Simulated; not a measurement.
# LaTeI: the cost of one run

Computed with an electronic-structure code (DFT PBE+D3(BJ), scalar-relativistic, plane waves, PAW, unless a step's input says otherwise).

1 further run of the same task is left out (it didn't finish).

## (1) The system as given

The structure is trigonal, space group P3m1 (No. 156). The conventional cell has a = 4.452 Å, b = 4.452 Å, c = 32.000 Å, α = 90.00°, β = 90.00°, γ = 120.00°. La (site symmetry 3m) is surrounded by 3 Te at 3.29 Å and 3 I at 3.29 Å. Around Te (site symmetry 3m) lie 3 La at 3.29 Å. Around I (site symmetry 3m) lie 3 La at 3.29 Å.

As a file:

```cif
data_structure
_symmetry_space_group_name_H-M 'P3m1'
_symmetry_Int_Tables_number 156
_cell_length_a 4.4520
_cell_length_b 4.4520
_cell_length_c 32.0000
_cell_angle_alpha 90.000
_cell_angle_beta 90.000
_cell_angle_gamma 120.000
_cell_volume 549.28
loop_
_atom_site_label
_atom_site_type_symbol
_atom_site_symmetry_multiplicity
_atom_site_Wyckoff_symbol
_atom_site_fract_x
_atom_site_fract_y
_atom_site_fract_z
_atom_site_occupancy
La1 La 1 a 0.00000 0.00000 0.50000 1
Te1 Te 1 b 0.33333 0.66667 0.56399 1
I1 I 1 b 0.33333 0.66667 0.43601 1
```

## (2) Probe: one point at the start

The sheet is isolated along c: the input cuts the Coulomb interaction between periodic copies.

Input file input.yaml:

```yaml
crystal:
  lattice:
    - [4.45200624, 0.0, 0.0]
    - [-2.22600312, 3.8555505016, 0.0]
    - [0.0, 0.0, 32.0]
  atoms:
    - { symbol: La, position: [0.0, 0.0, 0.5] }
    - { symbol: Te, position: [0.3333333333, 0.6666666667, 0.5639875515] }
    - { symbol: I, position: [0.3333333333, 0.6666666667, 0.4360124485] }
  periodic: [true, true, false]
basis:
  ecutwfc: 420
kpoints:
  mp_grid: { grid: [6, 6, 1] }
hamiltonian:
  xc: pbe
  dispersion: d3bj
scf:
  occupations: { method: gaussian, width: 0.1 }
output:
  forces: true
  stress: true
  eigenvalues: true
```

On the command line:

```sh
$ dft run input.yaml --threads 2 --pin off --max-ram 5632MiB --backend cpu --events-out ev --progress --plain --runs-dir out
```

What time and memory should one allow on 2 threads of Arm Neoverse V1, shared host?

About 7.9 s, with a peak of 0.65 GiB.
